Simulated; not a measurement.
**ReSe: a trial structure relaxed**

Aim: relax ReSe from this start, nickel arsenide type (P6_3/mmc, No. 194), and see where it ends.

Computed with an electronic-structure code (DFT PBE, scalar-relativistic, plane waves, PAW, unless a step's input says otherwise).

## 1. The structure to begin with

Symmetry: P6_3/mmc, No. 194, hexagonal system. The conventional cell has a = 3.922 Å, b = 3.922 Å, c = 5.603 Å, α = 90.00°, β = 90.00°, γ = 120.00°. Re (site symmetry -3m) is surrounded by 6 Se at 2.66 Å and 2 Re at 2.80 Å. Around Se (site symmetry -6m2) lie 6 Re at 2.66 Å.

As a file:

```cif
data_structure
_symmetry_space_group_name_H-M 'P6_3/mmc'
_symmetry_Int_Tables_number 194
_cell_length_a 3.9222
_cell_length_b 3.9222
_cell_length_c 5.6032
_cell_angle_alpha 90.000
_cell_angle_beta 90.000
_cell_angle_gamma 120.000
_cell_volume 74.65
loop_
_atom_site_label
_atom_site_type_symbol
_atom_site_symmetry_multiplicity
_atom_site_Wyckoff_symbol
_atom_site_fract_x
_atom_site_fract_y
_atom_site_fract_z
_atom_site_occupancy
Re1 Re 2 a 0.00000 0.00000 0.00000 1
Se1 Se 2 c 0.33333 0.66667 0.25000 1
```

## 2. Quick check of gap, pressure and forces

input.yaml

```yaml
crystal:
  lattice:
    - [3.9222215834, 0.0, 0.0]
    - [-1.9611107917, 3.3967435305, 0.0]
    - [0.0, 0.0, 5.6031741605]
  atoms:
    - { symbol: Re, position: [0.0, 0.0, 0.0], spin: 1.0 }
    - { symbol: Re, position: [0.0, 0.0, 0.5], spin: 1.0 }
    - { symbol: Se, position: [0.3333333333, 0.6666666667, 0.25] }
    - { symbol: Se, position: [0.6666666667, 0.3333333333, 0.75] }
basis:
  ecutwfc: 420
kpoints:
  mp_grid: { grid: [6, 6, 4] }
hamiltonian:
  xc: pbe
scf:
  occupations: { method: gaussian, width: 0.1 }
  lower_state_search: "off"
output:
  forces: true
  stress: true
  eigenvalues: true
  populations: true
magnetization:
  spin_polarized: true
```

Run with:

```sh
dft run input.yaml --threads 1 --pin off --max-ram 2560MiB --backend cpu --events-out ev --progress --plain --runs-dir out
```

The log of the run (excerpt; [...] marks lines left out):

```text
Warning: RAYON_NUM_THREADS=1 ignored (pool sized by the plan → 1); use --threads N
[...]
Pseudopotentials: kind: paw
Pseudopotential: Re, paw, valence charge 15, recommended cutoff 420 eV (normal), Re.paw
Pseudopotential: Se, paw, valence charge 16, recommended cutoff 420 eV (normal), Se.paw
Functional definition: PBE
[...]
Crystal: 4 atoms, lattice volume = 74.650 Å³
Basis set: ecut = 420 eV, 1459 PW (Γ), exchange–correlation on 54×54×80 points (8 copies of the dense FFT grid, shifted against one another)
Bands: 39, of which v1, the nominal top of the filled ones, is band 31 counted from 1 (30 counted from 0)
Symmetry: 24 space group operations
Space group: P63/mmc (ITA 194), of the structure as read, at distance tolerance 4.2e-5 Å
Magnetic group: BNS 194.263 (UNI 1493), of the structure as read, at distance tolerance 4.2e-5 Å
k-points: 21 of 144
[...]
WARN: the starting moments were not kept: the SCF closed with an absolute magnetisation of 3.8e-5 μB, where they sum to 2 μB in size (2 sites). That is at most 0.1 of that sum. Measured as dr2_m measures the in/out step, that magnetisation stands 1.7e-10 eV from none, at or under the [...]
Free energy (F): -32671.353521 eV
[...]
E sigma→0 (E₀):  -32671.341593 eV
Entropy (-TS):   -0.023856 eV (-5.964 meV/atom)
Fermi energy:    16.024903 eV
[...]
--- Forces (eV/Å), atoms counted from 1 ---
  atom   1  Re    -0.00000000     0.00000000     0.00000000
  atom   2  Re    -0.00000000     0.00000000     0.00000000
  atom   3  Se     0.00000000     0.00000000     0.00000000
  atom   4  Se    -0.00000000    -0.00000000     0.00000000
[...]
--- Stress (GPa, compression-positive) ---
       -5.546541      -0.000000      -0.000000
       -0.000000      -5.546541      -0.000000
       -0.000000      -0.000000     -21.202319
  P = ⅓ Tr σ = -10.7651 GPa (-107.651 kbar)
--- Band table (eV; the first three rows and the last of 42) ---
[...]
--- Löwdin populations: 4 sites ---
  site symbol       q [e]    m [muB]
     0     Re     14.8233     0.0000
     1     Re     14.8233     0.0000
     2     Se     16.0029    -0.0000
     3     Se     16.0029    -0.0000
  spilling = 0.005606 (of n_electrons = 62.000000)
```

Wall time 6.5 s (1 thread of Intel Xeon 6975P-C (Granite Rapids), shared host); peak memory 0.46 GiB.

Per atom:

```
atom  Löwdin electrons
 Re1             14.82
 Re2             14.82
 Se3             16.00
 Se4             16.00
```

The Löwdin counts miss 0.35 of the 62 electrons, which the atomic orbitals do not span, so they are no charges.

Read-out: pressure -10.8 GPa, largest force 0.00 eV/Å, gap on this mesh none (metal). Stress or forces are large, so a loose relaxation on a coarse mesh comes first.

[end of part 1 of 3]
